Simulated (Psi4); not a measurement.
# AlF3 (SMILES F[Al](F)F) at M06-L/6-311+G(d,p)

What is the energy change on altering one bond length of AlF3 at M06-L/6-311+G**? The job is set up through a Python script.

The results are computed with Psi4 1.11.

### 1 The structure to begin with

AlF3: 4 atoms, total charge 0, spin state singlet. As SMILES, `F[Al](F)F`. The shape is that of a PBE0-D4/def2-TZVP optimisation.

Bond lengths: F1–Al2 1.629 Å, Al2–F3 1.629 Å, Al2–F4 1.629 Å. Angles: F1–Al2–F3 120.0°, F1–Al2–F4 120.0°, F3–Al2–F4 120.0°.

### 2 The energy at M06-L/6-311+G(d,p)

alf3.xyz

```xyz
4
AlF3
F      0.859410    -0.722590     1.180170
Al     0.000000    -0.000010     0.000000
F     -1.440740    -0.612530    -0.450110
F      0.581330     1.335130    -0.730040
```

run.py

```python
import psi4

psi4.set_memory('2200 MB')
psi4.set_num_threads(1)
psi4.set_output_file('psi4.out', False)

with open('alf3.xyz') as f:
    atoms = ''.join(f.readlines()[2:])
m = psi4.geometry('0 1\n' + atoms + 'symmetry c1\nno_reorient\nno_com')

options = {'basis': '6-311+G**', 'puream': True, 'e_convergence': 1e-09, 'd_convergence': 1e-08, 'scf_type': 'pk', 'dft_radial_points': 99, 'dft_spherical_points': 590}
psi4.set_options(options)

energy_value, wavefunction = psi4.energy('m06-l', molecule=m, return_wfn=True)
print(f'total energy {energy_value:.8f} hartree = {energy_value * 27.211386:.5f} eV')
```

On the command line:

```
$ python run.py
```

psi4.out, shortened:

```text
[...]
  Running in c1 symmetry.
[...]
  Nuclear repulsion =  159.600526153884999
[...]
  Multiplicity = 1
[...]
  Nalpha       = 20
  Nbeta        = 20
[...]
    Number of basis functions: 96
[...]
   @RKS iter   1:  -541.99381958929678   -5.79877e-01   9.29454e-03 ADIIS/DIIS
[...]
   @RKS iter  10:  -542.22733216914310   -2.20552e-11   5.35996e-09 DIIS
[...]
    Orbital Energies [Eh]
    ---------------------
    Doubly Occupied:
       1A    -55.842300     2A    -24.497323     3A    -24.497314
       4A    -24.497309     5A     -4.180666     6A     -2.691373
       7A     -2.685412     8A     -2.685412     9A     -1.169989
      10A     -1.159295    11A     -1.159291    12A     -0.472918
      13A     -0.431917    14A     -0.431914    15A     -0.408760
      16A     -0.397294    17A     -0.397291    18A     -0.391150
      19A     -0.391141    20A     -0.372221
[...]
  @RKS Final Energy:  -542.22733216914310
   => Energetics <=
    Nuclear Repulsion Energy =            159.6005261538849993
    One-Electron Energy =               -1074.0493134059947806
    Two-Electron Energy =                 422.4835227594527396
    DFT Exchange-Correlation Energy =     -50.2620676764860335
    Empirical Dispersion Energy =           0.0000000000000000
    VV10 Nonlocal Energy =                  0.0000000000000000
    Total Energy =                       -542.2273321691430965
[...]
 Multipole Moments:
 ------------------------------------------------------------------------------------
     Multipole            Electronic (a.u.)      Nuclear  (a.u.)        Total (a.u.)
 ------------------------------------------------------------------------------------
 L = 1.  Multiply by 2.5417464519 to convert [e a0] to [Debye]
 Dipole X            :         -0.0000250            0.0000000           -0.0000250
 Dipole Y            :          0.0000122           -0.0000756           -0.0000633
 Dipole Z            :         -0.0003619            0.0003402           -0.0000217
 Magnitude           :                                                    0.0000715
[...]
```

On the terminal:

```text
total energy -542.22733217 hartree = -14754.75724 eV
```

It took 42 s on 1 thread of Intel Xeon at 2.50GHz (Skylake/Cascade Lake), shared host; peak memory 0.94 GiB.

### 3 The distorted shape: energy and forces at M06-L/6-311+G(d,p)

alf3.py

```python
import psi4

psi4.set_memory(2200000000)
psi4.set_num_threads(1)
psi4.set_output_file('run.log', False)

geom = psi4.geometry("""
0 1
F
Al 1 1.628959
F 2 2.4434 1 120.00107
F 2 1.628957 1 119.99909 3 179.99853
symmetry c1
""")

psi4.set_options({
    'basis': '6-311+G**',
    'puream': True,
    'e_convergence': 1e-09,
    'd_convergence': 1e-08,
    'scf_type': 'pk',
    'dft_radial_points': 99,
    'dft_spherical_points': 590,
})

e, wfn = psi4.gradient('M06-L', return_wfn=True)
psi4.oeprop(wfn, 'DIPOLE', 'WIBERG_LOWDIN_INDICES', 'LOWDIN_CHARGES', title='M06-L')
print('gradient / Eh bohr^-1')
print(e.np.round(6))
print(f'energy = {wfn.energy():.10f} Eh')
```

On the command line:

```
$ python alf3.py
```

run.log, shortened:

```text
[...]
  Running in c1 symmetry.
[...]
  Nuclear repulsion =  140.694603120571230
[...]
  Multiplicity = 1
[...]
  Nalpha       = 20
  Nbeta        = 20
[...]
    Number of basis functions: 96
[...]
   @RKS iter   1:  -541.83499242733524   -6.31521e-01   9.60435e-03 DIIS/ADIIS
[...]
   @RKS iter  13:  -542.11498955035051   -7.84439e-12   6.22653e-09 DIIS
[...]
  @RKS Final Energy:  -542.11498955035051
   => Energetics <=
    Nuclear Repulsion Energy =            140.6946031205712302
    One-Electron Energy =               -1035.7162858992887777
    Two-Electron Energy =                 402.9891353831784500
    DFT Exchange-Correlation Energy =     -50.0824421548113605
    Empirical Dispersion Energy =           0.0000000000000000
    VV10 Nonlocal Energy =                  0.0000000000000000
    Total Energy =                       -542.1149895503505149
[...]
  -Total Gradient:
     Atom            X                  Y                   Z
    ------   -----------------  -----------------  -----------------
       1        0.000000385225     0.004683707091     0.007702775939
       2       -0.000000804734     0.067523009941    -0.038985193248
       3        0.000000199276    -0.068174578765     0.039362577445
       4        0.000000153975    -0.004330322863    -0.007907941188
[...]
 Multipole Moments:
 ------------------------------------------------------------------------------------
     Multipole            Electronic (a.u.)      Nuclear  (a.u.)        Total (a.u.)
 ------------------------------------------------------------------------------------
 L = 1.  Multiply by 2.5417464519 to convert [e a0] to [Debye]
 Dipole X            :         -0.0000307           -0.0000034           -0.0000340
 Dipole Y            :          0.9570932            0.0657923            1.0228855
 Dipole Z            :         -0.5526162           -0.0379885           -0.5906048
 Magnitude           :                                                    1.1811472
[...]
```

The script printed:

```text
gradient / Eh bohr^-1
[[ 0.0000e+00  4.6840e-03  7.7030e-03]
 [-1.0000e-06  6.7523e-02 -3.8985e-02]
 [ 0.0000e+00 -6.8175e-02  3.9363e-02]
 [ 0.0000e+00 -4.3300e-03 -7.9080e-03]]
energy = -542.1149895504 Eh
```

Run time: 63 s. Hardware: 1 thread of Intel Xeon at 2.50GHz (Skylake/Cascade Lake), shared host; peak memory 0.92 GiB.

### 4 What came out

At M06-L/6-311+G**:

| quantity | value |
| --- | --- |
| first shape: total energy | -542.22733 Eh |
| first shape: dipole moment | 0.00 D |
| first shape: HOMO energy | -10.13 eV |
| first shape: LUMO energy | -1.88 eV |
| first shape: HOMO–LUMO gap | 8.25 eV |
| distorted shape: total energy | -542.11499 Eh |
| distorted shape: dipole moment | 3.00 D |
| distorted shape: HOMO energy | -7.87 eV |
| distorted shape: LUMO energy | -4.42 eV |
| distorted shape: HOMO–LUMO gap | 3.45 eV |
| distorted shape: largest force on an atom | 4.048 eV/Å |
| energy change with the Al2–F3 bond stretched from 1.629 to 2.443 Å | 3.057 eV |

**Reading.** With the Al2–F3 bond stretched from 1.629 to 2.443 Å the energy rises by 3.06 eV (295 kJ/mol). The first shape isn't relaxed at this level, so the change isn't measured from a minimum.
